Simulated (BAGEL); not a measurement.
# CH7BGe (SMILES C[BH][GeH3]): HF/6-31G(d) (density fitting with cc-pvqz-jkfit, spherical functions)

Aim: the energy change on altering one bond length of CH7BGe at HF/6-31G* (density fitting with cc-pvqz-jkfit, spherical functions), from 2 runs. 

The results are computed with BAGEL 1.2.2.

7 further runs of the same task are left out: 6 that didn't finish, 1 set aside as unsound or not needed.

## (1) The structure to begin with

The species is CH7BGe (10 atoms), meant as a singlet with charge 0. As SMILES, `C[BH][GeH3]`. The coordinates come from a PBE0-D4/def2-TZVP relaxation.

Bond lengths: C1–B2 1.548 Å, B2–Ge3 2.066 Å, C1–H4 1.093 Å, C1–H5 1.106 Å, C1–H6 1.091 Å, B2–H7 1.200 Å, Ge3–H8 1.544 Å, Ge3–H9 1.542 Å, Ge3–H10 1.542 Å. Some angles: C1–B2–Ge3 123.5°, C1–B2–H7 119.3°, Ge3–B2–H7 117.1°, B2–C1–H4 114.7°, B2–C1–H5 102.9°, B2–C1–H6 116.2°, B2–Ge3–H8 109.4°, B2–Ge3–H9 113.8°, B2–Ge3–H10 112.1°, H4–C1–H5 105.3°.

## (2) A single-point energy at HF/6-31G(d) (density fitting with cc-pvqz-jkfit, spherical functions)

The input, job.json:

```json
{ "bagel": [

{
  "title": "molecule",
  "basis": "6-31gs.json",
  "df_basis": "cc-pvqz-jkfit",
  "angstrom": "true",
  "geometry": [
    { "atom": "C", "xyz": [      -1.211300,       0.848000,      -0.579700 ] },
    { "atom": "B", "xyz": [      -0.013900,      -0.123000,      -0.719700 ] },
    { "atom": "Ge", "xyz": [       1.111300,      -0.784600,       0.881600 ] },
    { "atom": "H", "xyz": [      -1.972600,       0.748500,      -1.357000 ] },
    { "atom": "H", "xyz": [      -0.747300,       1.837300,      -0.749600 ] },
    { "atom": "H", "xyz": [      -1.677100,       0.898700,       0.405800 ] },
    { "atom": "H", "xyz": [       0.326000,      -0.481700,      -1.813000 ] },
    { "atom": "H", "xyz": [       0.918400,      -2.307400,       1.048300 ] },
    { "atom": "H", "xyz": [       0.729200,      -0.128900,       2.224000 ] },
    { "atom": "H", "xyz": [       2.620500,      -0.558300,       0.662100 ] }
  ]
},

{ "title": "hf" },

{ "title": "print", "file": "orbitals.molden", "orbitals": "true" }

]}
```

The basis set 6-31G* is read from a file made from the Basis Set Exchange's data (not shown).

The run is started by

```console
$ BAGEL_NUM_THREADS=1 BAGEL job.json > job.out
```

Standard output:

```text
* using 1 threads per process

  ===============================================================
  ===============================================================

  *** Geometry ***

  { "atom" : "C", "xyz" : [     -2.289025,      1.602488,     -1.095474 ] },
  { "atom" : "B", "xyz" : [     -0.026267,     -0.232436,     -1.360036 ] },
  { "atom" : "Ge", "xyz" : [      2.100053,     -1.482679,      1.665983 ] },
  { "atom" : "H", "xyz" : [     -3.727674,      1.414460,     -2.564358 ] },
  { "atom" : "H", "xyz" : [     -1.412192,      3.471994,     -1.416539 ] },
  { "atom" : "H", "xyz" : [     -3.169260,      1.698297,      0.766851 ] },
  { "atom" : "H", "xyz" : [      0.616051,     -0.910281,     -3.426073 ] },
  { "atom" : "H", "xyz" : [      1.735524,     -4.360354,      1.981000 ] },
  { "atom" : "H", "xyz" : [      1.377988,     -0.243586,      4.202751 ] },
  { "atom" : "H", "xyz" : [      4.952027,     -1.055034,      1.251188 ] },

  Number of auxiliary basis functions:      787

  Since a DF basis is specified, we compute 2- and 3-index integrals:
    o Being stored without compression. Storage requirement is 0.034 GB

  Number of basis functions:       74
  Number of electrons      :       50

    * METHOD: MOLECULE                             0.98

  *** RHF ***

  === Nuclear Repulsion ===
   160.4913159198

      * DIIS with orbital gradients will be used.

  === RHF iteration (6-31gs.json) ===
      0      -2141.58968651          0.01228086           0.15
      1      -2141.65944661          0.00422014           0.14
      2      -2141.66794303          0.00134747           0.14
      3      -2141.66899321          0.00019928           0.14
      4      -2141.66901247          0.00007883           0.14
      5      -2141.66901596          0.00001533           0.14
      6      -2141.66901613          0.00000505           0.14
      7      -2141.66901615          0.00000163           0.15
      8      -2141.66901615          0.00000056           0.19
      9      -2141.66901615          0.00000024           0.18
     10      -2141.66901615          0.00000009           0.14
     11      -2141.66901615          0.00000002           0.14
     12      -2141.66901615          0.00000001           0.14
    * SCF iteration converged.

    * Permanent dipole moment:
           (    0.326831,    -0.288763,     0.262914) a.u.

    * METHOD: HF                                   2.27

    * METHOD: PRINT                                0.01

  ===============================================================
```

Wall time 3.6 s (1 thread of Intel Xeon Platinum 8259CL at 2.50GHz (Skylake/Cascade Lake), shared host); peak memory 0.16 GiB.

## (3) The distorted shape at the same level

The input, calc.json:

```json
{ "bagel": [

{
  "title": "molecule",
  "basis": "6-31gs.json",
  "df_basis": "cc-pvqz-jkfit",
  "angstrom": true,
  "geometry": [
    { "atom": "C", "xyz": [   -0.830671,    0.897747,   -0.191072 ] },
    { "atom": "B", "xyz": [    0.366729,   -0.073253,   -0.331072 ] },
    { "atom": "Ge", "xyz": [    1.491929,   -0.734853,    1.270228 ] },
    { "atom": "H", "xyz": [   -1.972600,    0.748500,   -1.357000 ] },
    { "atom": "H", "xyz": [   -0.366671,    1.887047,   -0.360972 ] },
    { "atom": "H", "xyz": [   -1.296471,    0.948447,    0.794428 ] },
    { "atom": "H", "xyz": [    0.706629,   -0.431953,   -1.424372 ] },
    { "atom": "H", "xyz": [    1.299029,   -2.257653,    1.436928 ] },
    { "atom": "H", "xyz": [    1.109829,   -0.079153,    2.612628 ] },
    { "atom": "H", "xyz": [    3.001129,   -0.508553,    1.050728 ] }
  ]
},
{
  "title": "hf"
},
{
  "title": "print",
  "file": "orbitals.molden",
  "orbitals": true
}

]}
```

The basis set 6-31G* is read from a file made from the Basis Set Exchange's data (not shown).

The run is started by

```console
$ BAGEL_NUM_THREADS=1 BAGEL calc.json > calc.out
```

Standard output:

```text
* using 1 threads per process

  ===============================================================
  ===============================================================

  *** Geometry ***

  { "atom" : "C", "xyz" : [     -1.569741,      1.696496,     -0.361074 ] },
  { "atom" : "B", "xyz" : [      0.693017,     -0.138428,     -0.625635 ] },
  { "atom" : "Ge", "xyz" : [      2.819337,     -1.388671,      2.400383 ] },
  { "atom" : "H", "xyz" : [     -3.727674,      1.414460,     -2.564358 ] },
  { "atom" : "H", "xyz" : [     -0.692908,      3.566002,     -0.682138 ] },
  { "atom" : "H", "xyz" : [     -2.449975,      1.792305,      1.501251 ] },
  { "atom" : "H", "xyz" : [      1.335335,     -0.816273,     -2.691673 ] },
  { "atom" : "H", "xyz" : [      2.454809,     -4.266346,      2.715400 ] },
  { "atom" : "H", "xyz" : [      2.097273,     -0.149577,      4.937151 ] },
  { "atom" : "H", "xyz" : [      5.671312,     -0.961026,      1.985588 ] },

  Number of auxiliary basis functions:      787

  Since a DF basis is specified, we compute 2- and 3-index integrals:
    o Being stored without compression. Storage requirement is 0.034 GB

  Number of basis functions:       74
  Number of electrons      :       50

    * METHOD: MOLECULE                             1.03

  *** RHF ***

  === Nuclear Repulsion ===
   158.7167675875

      * DIIS with orbital gradients will be used.

  === RHF iteration (6-31gs.json) ===
      0      -2141.50134333          0.01227135           0.14
      1      -2141.57230222          0.00488458           0.13
      2      -2141.58341409          0.00160592           0.13
      3      -2141.58499889          0.00020572           0.13
      4      -2141.58502758          0.00007423           0.13
      5      -2141.58503147          0.00002133           0.13
      6      -2141.58503169          0.00000680           0.16
      7      -2141.58503172          0.00000149           0.14
      8      -2141.58503172          0.00000037           0.13
      9      -2141.58503172          0.00000019           0.13
     10      -2141.58503172          0.00000008           0.13
     11      -2141.58503172          0.00000002           0.13
     12      -2141.58503172          0.00000001           0.13
     13      -2141.58503172          0.00000000           0.13
    * SCF iteration converged.

    * Permanent dipole moment:
           (    0.068572,    -0.264418,     0.049798) a.u.

    * METHOD: HF                                   2.29

    * METHOD: PRINT                                0.01

  ===============================================================
```

Run time: 3.6 s. Hardware: 1 thread of Intel Xeon Platinum 8259CL at 2.50GHz (Skylake/Cascade Lake), shared host; peak memory 0.16 GiB.

## (4) Outcome

Level: HF/6-31G* (density fitting with cc-pvqz-jkfit, spherical functions).

| quantity | value |
| --- | --- |
| first shape: total energy | -2141.66902 Eh |
| first shape: dipole moment | 1.29 D |
| first shape: HOMO energy | -10.60 eV |
| first shape: LUMO energy | 2.21 eV |
| first shape: HOMO–LUMO gap | 12.81 eV |
| distorted shape: total energy | -2141.58503 Eh |
| distorted shape: dipole moment | 0.71 D |
| distorted shape: HOMO energy | -10.31 eV |
| distorted shape: LUMO energy | 1.89 eV |
| distorted shape: HOMO–LUMO gap | 12.20 eV |
| energy change with the C1–H4 bond stretched from 1.093 to 1.639 Å | 2.285 eV |

**Reading.** With the C1–H4 bond stretched from 1.093 to 1.639 Å the energy rises by 2.29 eV (221 kJ/mol). The first shape isn't relaxed at this level, so the change isn't measured from a minimum.
